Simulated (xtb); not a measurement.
# A workflow on C2H5ClSSi (SMILES [SiH3]/C(Cl)=C/S)

We compute a structure relaxation (GFN2-xTB), then the harmonic vibrations, then the harmonic vibrations (GFN2-xTB) of C2H5ClSSi. 

The calculation is run with xtb 6.7.1 later snapshot.

## 1. The system as given

C2H5ClSSi: 10 atoms, total charge 0, spin state singlet. As SMILES, `[SiH3]/C(Cl)=C/S`. The coordinates come from a GFN2-xTB relaxation. This is one conformer, not always the lowest. The run starts from this shape.

Bond lengths: Si1–C2 1.889 Å, C2–Cl3 1.745 Å, C2–C4 1.330 Å, C4–S5 1.744 Å, Si1–H6 1.461 Å, Si1–H7 1.462 Å, Si1–H8 1.462 Å, C4–H9 1.078 Å, S5–H10 1.334 Å. Some angles: Si1–C2–Cl3 113.3°, Si1–C2–C4 126.1°, Cl3–C2–C4 120.6°, C2–C4–S5 128.5°, C2–Si1–H6 107.5°, C2–Si1–H7 107.6°, C2–Si1–H8 107.7°, C2–C4–H9 119.4°, S5–C4–H9 112.1°, C4–S5–H10 95.4°.

## 2. A structure relaxation at GFN2-xTB (run 1)

File mol.coord:

```
$coord
     -2.683656761365     -1.833336697067     -0.198610215698  si
      0.503347450555     -0.226804929478     -0.188632461760  c
      2.921951225680     -2.115491704735     -1.394920236154  cl
      0.986040194568      2.099674697072      0.630752785878  c
      3.870178000495      3.693337429752      0.697856960563  s
     -4.516823383081     -0.045920344828      0.832745611339  h
     -3.273893819130     -2.505153231633     -2.813065206379  h
     -2.481531655075     -4.105732361929      1.360073686416  h
     -0.534395650783      3.235494584278      1.370334899272  h
      5.208765500873      1.803932558568     -0.296535823476  h
$end
```

Run with:

```console
xtb mol.coord --gfn 2 -o vtight | tee mol.out
```

Output:

```text
* xtb version 6.7.1
[...]
          :  # basis functions                  43          :
[...]
          :  # electrons                        30          :
[...]
          :  Hamiltonian                  GFN2-xTB          :
[...]
          :  net charge                          0          :
          :  unpaired electrons                  0          :
[...]
   *** convergence criteria satisfied after 15 iterations ***
[...]
   *** GEOMETRY OPTIMIZATION CONVERGED AFTER 3 ITERATIONS ***
[...]
   *** convergence criteria satisfied after 3 iterations ***
[...]
         ::                     SUMMARY                     ::
         :::::::::::::::::::::::::::::::::::::::::::::::::::::
         :: total energy             -16.328310427502 Eh    ::
         :: gradient norm              0.000097945024 Eh/a0 ::
         :: HOMO-LUMO gap              3.390365399878 eV    ::
         ::.................................................::
         :: SCC energy               -16.463636522400 Eh    ::
         :: -> isotropic ES            0.017639061635 Eh    ::
         :: -> anisotropic ES          0.001936249294 Eh    ::
         :: -> anisotropic XC          0.005263457514 Eh    ::
         :: -> dispersion             -0.008301204046 Eh    ::
         :: repulsion energy           0.135326094898 Eh    ::
         :: add. restraining           0.000000000000 Eh    ::
         :: total charge               0.000000000000 e     ::
         :::::::::::::::::::::::::::::::::::::::::::::::::::::
[...]
        15        2.0000           -0.3750621             -10.2060 (HOMO)
        16                         -0.2504685              -6.8156 (LUMO)
[...]
     #   Z          covCN         q      C6AA      α(0)
     1  14          3.724     0.448    98.357    18.987
     2   6          2.778    -0.050    29.211     8.852
     3  17          1.020    -0.197   105.379    15.705
     4   6          2.938    -0.002    28.084     8.691
     5  16          1.933    -0.200   149.572    20.584
     6   1          0.919    -0.087     5.145     3.547
     7   1          0.919    -0.074     4.739     3.405
     8   1          0.919    -0.074     4.741     3.405
     9   1          0.926     0.055     2.258     2.350
    10   1          0.923     0.183     1.190     1.706
[...]
     #   Z sym  total        # sym  WBO       # sym  WBO       # sym  WBO
 ---------------------------------------------------------------------------
     1  14      3.630 --     7      0.898     8      0.898     6      0.897
                             2      0.860
     2   6      3.854 --     4      1.813     3      0.968     1      0.860
                             5      0.128
     3  17      1.127 --     2      0.968
     4   6      3.967 --     2      1.813     5      1.104     9      0.959
     5  16      2.266 --     4      1.104    10      0.939     2      0.128
     6   1      0.992 --     1      0.897
     7   1      0.992 --     1      0.898
     8   1      0.992 --     1      0.898
     9   1      0.997 --     4      0.959
    10   1      0.967 --     5      0.939
 ---------------------------------------------------------------------------
[...]
molecular dipole:
                 x           y           z       tot (Debye)
 q only:       -0.835      -0.133       0.109
   full:       -0.669      -0.410      -0.031       1.996
molecular quadrupole (traceless):
[...]
          | TOTAL ENERGY              -16.328310427502 Eh   |
          | GRADIENT NORM               0.000097945024 Eh/α |
          | HOMO-LUMO GAP               3.390365399878 eV   |
           -------------------------------------------------
[...]
```

Standard error:

```text
normal termination of xtb
```

Wall time 0.05 s (1 thread of Arm Neoverse V1, shared host).

Steps, from the record of the run:

| step | energy from the first frame kept (eV) |
| --- | --- |
| 0 | 0.0000 |
| 1 | 0.0000 |
| 2 | 0.0000 |

After the run. Bond lengths: Si1–C2 1.889 Å, C2–Cl3 1.745 Å, C2–C4 1.330 Å, C4–S5 1.744 Å, Si1–H6 1.461 Å, Si1–H7 1.462 Å, Si1–H8 1.462 Å, C4–H9 1.078 Å, S5–H10 1.334 Å. Some angles: Si1–C2–Cl3 113.3°, Si1–C2–C4 126.1°, Cl3–C2–C4 120.6°, C2–C4–S5 128.5°, C2–Si1–H6 107.5°, C2–Si1–H7 107.6°, C2–Si1–H8 107.6°, C2–C4–H9 119.4°, S5–C4–H9 112.1°, C4–S5–H10 95.4°.

## 3. Vibrational wavenumbers at GFN2-xTB (run 2)

File struc.tmol:

```
$coord
     -2.684223679202     -1.833091032671     -0.199082647229  si
      0.502875019024     -0.225576607497     -0.187328550734  c
      2.920533931087     -2.116644437671     -1.392595873020  cl
      0.986229167181      2.101243169755      0.630299251608  c
      3.871217349863      3.692487052996      0.698858515409  s
     -4.518032807800     -0.048263605223      0.835599097787  h
     -3.271701736826     -2.504378443922     -2.814274631099  h
     -2.480416716661     -4.106752814037      1.358240652075  h
     -0.533904321991      3.238272481681      1.368804221111  h
      5.207423795325      1.802685339326     -0.298482241385  h
$end
```

Run with:

```console
xtb struc.tmol --uhf 0 --hess --gfn 2 > out.txt
```

Output (excerpt; [...] marks lines left out):

```text
* xtb version 6.7.1
[...]
          :  # basis functions                  43          :
[...]
          :  # electrons                        30          :
[...]
          :  Hamiltonian                  GFN2-xTB          :
[...]
          :  net charge                          0          :
          :  unpaired electrons                  0          :
[...]
   *** convergence criteria satisfied after 15 iterations ***
[...]
         ::                     SUMMARY                     ::
         :::::::::::::::::::::::::::::::::::::::::::::::::::::
         :: total energy             -16.328310426468 Eh    ::
         :: gradient norm              0.000099458907 Eh/a0 ::
         :: HOMO-LUMO gap              3.390380135167 eV    ::
         ::.................................................::
         :: SCC energy               -16.463636111357 Eh    ::
         :: -> isotropic ES            0.017642466328 Eh    ::
         :: -> anisotropic ES          0.001936418430 Eh    ::
         :: -> anisotropic XC          0.005263300403 Eh    ::
         :: -> dispersion             -0.008301307259 Eh    ::
         :: repulsion energy           0.135325684889 Eh    ::
         :: add. restraining           0.000000000000 Eh    ::
         :: total charge              -0.000000000000 e     ::
         :::::::::::::::::::::::::::::::::::::::::::::::::::::
[...]
        15        2.0000           -0.3750620             -10.2060 (HOMO)
        16                         -0.2504684              -6.8156 (LUMO)
[...]
molecular dipole:
                 x           y           z       tot (Debye)
 q only:       -0.835      -0.133       0.109
   full:       -0.669      -0.411      -0.031       1.996
molecular quadrupole (traceless):
[...]
          | TOTAL ENERGY              -16.328310426893 Eh   |
          | TOTAL ENTHALPY            -16.264810243546 Eh   |
          | TOTAL FREE ENERGY         -16.306010436546 Eh   |
          | GRADIENT NORM               0.000099976345 Eh/α |
[...]
```

Standard error:

```text
normal termination of xtb
```

It also wrote vibspectrum:

```text
$vibrational spectrum
#  mode     symmetry     wave number   IR intensity    selection rules
#                         cm**(-1)      (km*mol⁻¹)        IR
     1                      -0.00         0.00000          -
     2                      -0.00         0.00000          -
     3                      -0.00         0.00000          -
     4                      -0.00         0.00000          -
     5                       0.00         0.00000          -
     6                       0.00         0.00000          -
     7        a             88.98         0.28238         YES
     8        a            148.79         0.40334         YES
     9        a            153.19         1.94958         YES
    10        a            184.51         2.56831         YES
    11        a            299.61        22.18597         YES
    12        a            352.42         5.16093         YES
    13        a            390.55         3.39202         YES
    14        a            518.95        19.13631         YES
    15        a            557.21        72.92154         YES
    16        a            567.42        35.64297         YES
    17        a            754.38       147.03017         YES
    18        a            776.13       251.38552         YES
    19        a            780.00       330.43486         YES
    20        a            781.68       125.48618         YES
    21        a            794.62         4.43392         YES
    22        a            853.05        46.54892         YES
    23        a            933.74        83.21281         YES
    24        a           1212.46         7.81595         YES
    25        a           1593.13       149.66564         YES
    26        a           2273.78       306.78121         YES
    27        a           2278.38       116.21152         YES
    28        a           2288.52       322.70338         YES
    29        a           2405.85        80.09445         YES
    30        a           3097.08         3.58256         YES
$end
```

It took 0.38 s on 1 thread of Arm Neoverse V1, shared host.

## 4. The harmonic vibrations at GFN2-xTB (intensities PTB) (run 3)

File coord:

```
$coord
     -2.684223679202     -1.833091032671     -0.199082647229  si
      0.502875019024     -0.225576607497     -0.187328550734  c
      2.920533931087     -2.116644437671     -1.392595873020  cl
      0.986229167181      2.101243169755      0.630299251608  c
      3.871217349863      3.692487052996      0.698858515409  s
     -4.518032807800     -0.048263605223      0.835599097787  h
     -3.271701736826     -2.504378443922     -2.814274631099  h
     -2.480416716661     -4.106752814037      1.358240652075  h
     -0.533904321991      3.238272481681      1.368804221111  h
      5.207423795325      1.802685339326     -0.298482241385  h
$end
```

Run with:

```console
xtb coord --raman --hess --ptb > out.txt 2> xtb.err
```

Output (excerpt; [...] marks lines left out):

```text
* xtb version 6.7.1
[...]
          :  # basis functions                  43          :
[...]
          :  # electrons                        30          :
[...]
          :  Hamiltonian                  GFN2-xTB          :
[...]
          :  net charge                          0          :
          :  unpaired electrons                  0          :
[...]
   *** convergence criteria satisfied after 15 iterations ***
[...]
         ::                     SUMMARY                     ::
         :::::::::::::::::::::::::::::::::::::::::::::::::::::
         :: total energy             -16.328310426468 Eh    ::
         :: gradient norm              0.000099458907 Eh/a0 ::
         :: HOMO-LUMO gap              3.390380135167 eV    ::
         ::.................................................::
         :: SCC energy               -16.463636111357 Eh    ::
         :: -> isotropic ES            0.017642466328 Eh    ::
         :: -> anisotropic ES          0.001936418430 Eh    ::
         :: -> anisotropic XC          0.005263300403 Eh    ::
         :: -> dispersion             -0.008301307259 Eh    ::
         :: repulsion energy           0.135325684889 Eh    ::
         :: add. restraining           0.000000000000 Eh    ::
         :: total charge              -0.000000000000 e     ::
         :::::::::::::::::::::::::::::::::::::::::::::::::::::
[...]
        15        2.0000           -0.3750620             -10.2060 (HOMO)
        16                         -0.2504684              -6.8156 (LUMO)
[...]
molecular dipole:
                 x           y           z       tot (Debye)
 q only:       -0.835      -0.133       0.109
   full:       -0.669      -0.411      -0.031       1.996
molecular quadrupole (traceless):
[...]
          | TOTAL ENERGY              -16.328310426893 Eh   |
          | TOTAL ENTHALPY            -16.264810243546 Eh   |
          | TOTAL FREE ENERGY         -16.306010436546 Eh   |
          | GRADIENT NORM               0.000099976345 Eh/α |
[...]
```

Standard error:

```text
normal termination of xtb
```

Wall time 2.4 s (1 thread of Arm Neoverse V1, shared host).

## 5. Results

| quantity | value |
| --- | --- |
| run 1, GFN2-xTB: total energy at the end | -16.32831 Eh |
| run 1, GFN2-xTB: dipole moment | 2.00 D |
| run 1, GFN2-xTB: HOMO energy | -10.21 eV |
| run 1, GFN2-xTB: LUMO energy | -6.82 eV |
| run 1, GFN2-xTB: HOMO–LUMO gap | 3.39 eV |
| run 1, GFN2-xTB: dispersion energy | -21.79 kJ/mol |
| run 1, GFN2-xTB: mean polarisability (D4 model) | 87.2 bohr³ |
| run 2, GFN2-xTB: dispersion energy | -21.80 kJ/mol |
| run 2, GFN2-xTB: lowest harmonic wavenumber | 89 cm⁻¹ |
| run 2, GFN2-xTB: highest harmonic wavenumber | 3097 cm⁻¹ |
| run 2, GFN2-xTB: zero-point energy | 144.1 kJ/mol |

The optimisation (run 1, GFN2-xTB) took 3 steps and changed the energy by -0.000 eV. Mulliken charges (run 1, GFN2-xTB) run from -0.20 on S5 to +0.45 on Si1. All 24 modes (run 2, GFN2-xTB) are real, so the shape is a minimum at this level. All 24 modes (run 3, GFN2-xTB) are real, so the shape is a minimum at this level. Mulliken charges (run 3, GFN2-xTB) run from -0.20 on S5 to +0.45 on Si1.
